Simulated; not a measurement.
**Fm in [Xe] 4f14 5d10 5f12 6s1.75 6p6 7s2 7p0.25: an all-electron calculation**

Aim: the levels, the sizes of the orbitals and the parts of the energy of neutral fermium.

Program: a radial shooting solver on a logarithmic mesh, Libxc functionals. Level of theory: Dirac Kohn-Sham, LDA (Slater exchange, Perdew-Wang correlation), spin-unpolarised, spherical densities, finite nucleus; open shells fill j = l - 1/2 first. These are calculated values, not measurements, unless marked.

## Step 1: What is computed

| Property | Result |
| --- | --- |
| element | fermium (Z = 100) |
| charge | 0 |
| electrons | 100 |
| configuration | [Xe] 4f14 5d10 5f12 6s1.75 6p6 7s2 7p0.25 |
| nuclear rms radius | 5.8852 fm |

In the logs a row gives level, spin channel, occupation and eigenvalue; Etot, Ekin, Encl (electron-nucleus), Eh (Hartree) and Exc are energies, all in hartree; err is the last residual, it the number of iterations.

## Step 2: Self-consistent calculation

The run's settings:

```text
Z 100
configuration [Xe] 4f14 5d10 5f12 6s1.75 6p6 7s2 7p0.25 6d0 6f0
relativity Dirac
functional lda,pw
spin unpolarised
j_filling energy
nucleus finite rms 5.8852 fm
c 137.035999084
```

The program printed:

```text
1s1/2   1   2.0000       -5219.76854219
2s1/2   1   2.0000       -1007.27832555
2p1/2   1   2.0000        -975.98079356
2p3/2   1   4.0000        -761.36162196
3s1/2   1   2.0000        -260.82078699
3p1/2   1   2.0000        -246.10331558
3p3/2   1   4.0000        -195.58806895
3d3/2   1   4.0000        -172.26418908
3d5/2   1   6.0000        -162.54879458
4s1/2   1   2.0000         -69.49902482
4p1/2   1   2.0000         -62.61898747
4p3/2   1   4.0000         -48.89719515
4d3/2   1   4.0000         -37.98321430
4d5/2   1   6.0000         -35.54620712
4f5/2   1   6.0000         -21.14842450
4f7/2   1   8.0000         -20.47139333
5s1/2   1   2.0000         -15.98731839
5p1/2   1   2.0000         -13.13080460
5p3/2   1   4.0000          -9.55520581
5d3/2   1   4.0000          -5.36516401
5d5/2   1   6.0000          -4.83694684
5f5/2   1   6.0000          -0.27888114
5f7/2   1   6.0000          -0.20629364
6s1/2   1   1.7500          -2.24886837
6p1/2   1   2.0000          -1.39823604
6p3/2   1   4.0000          -0.85299072
7s1/2   1   2.0000          -0.17396721
7p1/2   1   0.2500          -0.06251566
7p3/2   1   0.0000          -0.03631032
6d3/2   1   0.0000          -0.05920062
6d5/2   1   0.0000          -0.04093003
6f5/2   1   0.0000           0.00027128
6f7/2   1   0.0000           0.00027128
Etot -34863.809957571124
Ekin 44850.391327077516
Encl -92024.67124242167
Eh 12854.288687725351
Exc -543.81872995233
err 1.4104065390225862e-09
it 16
```

## Step 3: Orbitals and density

Radial moments (bohr):

```tsv
level	occupation	energy (eV)	<r>	outermost maximum (interpolated)	90 % within	nodes
1s1/2	2	-142037	0.01202	0.00693	0.0225	0
2s1/2	2	-27409	0.04951	0.0426	0.0789	1
2p1/2	2	-26558	0.03952	0.0295	0.0677	0
2p3/2	4	-20718	0.05090	0.0396	0.0828	0
3s1/2	2	-7097.3	0.1295	0.121	0.192	2
3p1/2	2	-6696.8	0.1209	0.111	0.184	1
3p3/2	4	-5322.2	0.1412	0.131	0.212	1
3d3/2	4	-4687.5	0.1211	0.0998	0.188	0
3d5/2	6	-4423.2	0.1270	0.105	0.196	0
4s1/2	2	-1891.2	0.2794	0.268	0.400	3
4p1/2	2	-1703.9	0.2761	0.263	0.401	2
4p3/2	4	-1330.6	0.3150	0.300	0.454	2
4d3/2	4	-1033.6	0.3086	0.287	0.456	1
4d5/2	6	-967.26	0.3197	0.297	0.472	1
4f5/2	6	-575.48	0.3023	0.247	0.464	0
4f7/2	8	-557.05	0.3076	0.252	0.472	0
5s1/2	2	-435.04	0.5672	0.544	0.800	4
5p1/2	2	-357.31	0.5837	0.555	0.830	3
5p3/2	4	-260.01	0.6658	0.629	0.947	3
5d3/2	4	-145.99	0.7280	0.666	1.06	2
5d5/2	6	-131.62	0.7562	0.689	1.10	2
6s1/2	1.75	-61.195	1.254	1.14	1.79	5
6p1/2	2	-38.048	1.398	1.24	2.02	4
6p3/2	4	-23.211	1.687	1.46	2.47	4
5f5/2	6	-7.589	1.096	0.818	1.77	1
5f7/2	6	-5.614	1.143	0.836	1.86	1
7s1/2	2	-4.734	3.709	3.11	5.50	6
7p1/2	0.25	-1.701	5.072	4.10	7.71	5
6d3/2	0	-1.611	3.299	2.18	5.51	3
6d5/2	0	-1.114	3.735	2.40	6.31	3
7p3/2	0	-0.988	6.277	5.08	9.54	5
```

The radial density on a logarithmic grid:

```tsv
r (bohr)	4πr²ρ (e/bohr)
0.000500	15.23
0.000822	28.75
0.00135	51.53
0.00222	85.85
0.00364	127.7
0.00597	159.5
0.00989	157.7
0.0162	141.5
0.0267	175.3
0.0438	191.0
0.0719	164.0
0.118	188.9
0.194	128.5
0.318	120.1
0.523	52.07
0.859	34.55
1.42	12.91
2.33	2.744
3.83	0.7353
6.30	0.1254
```

Slater integrals of the outer shells (eV):

```tsv
integral	shells	value
F0	7p1/2, 7p1/2	4.861
F2	7p1/2, 7p1/2	2.567
F0	7p1/2, 7s1/2	5.520
G1	7p1/2, 7s1/2	3.353
F0	7p1/2, 5f7/2	6.360
F2	7p1/2, 5f7/2	0.881
G2	7p1/2, 5f7/2	0.220
G4	7p1/2, 5f7/2	0.190
F0	7p1/2, 5f5/2	6.372
F2	7p1/2, 5f5/2	0.837
```

X-ray form factor f at sin θ/λ (1/Å): 0.05: 98.43, 0.15: 90.21, 0.25: 80.63, 0.4: 67.48, 0.6: 54.67, 1: 39.25, 1.5: 27.98.

## Step 4: What came out

```
                        quantity                   value
                    total energy     -34863.8100 hartree
exchange-correlation share of it                  1.56 %
                            −T/E                  1.2864
          highest occupied level        7p1/2, -1.701 eV
    most extended occupied level  7p1/2, <r> = 5.07 bohr
 radius at density 0.001 e/bohr³               5.08 bohr
    maxima of the radial density                       4
```

7 principal shells are occupied and 4 maxima appear in the radial density; where shells overlap, one shows as a shoulder or not at all. Relativity lifts −T/E to 1.286. This is not the tabulated ground configuration, so its levels and sizes aren't those of the ground state, and no measured value stands beside it.

Time and hardware: the run behind this took 0.22 s (wall time) on one thread (processor not recorded).
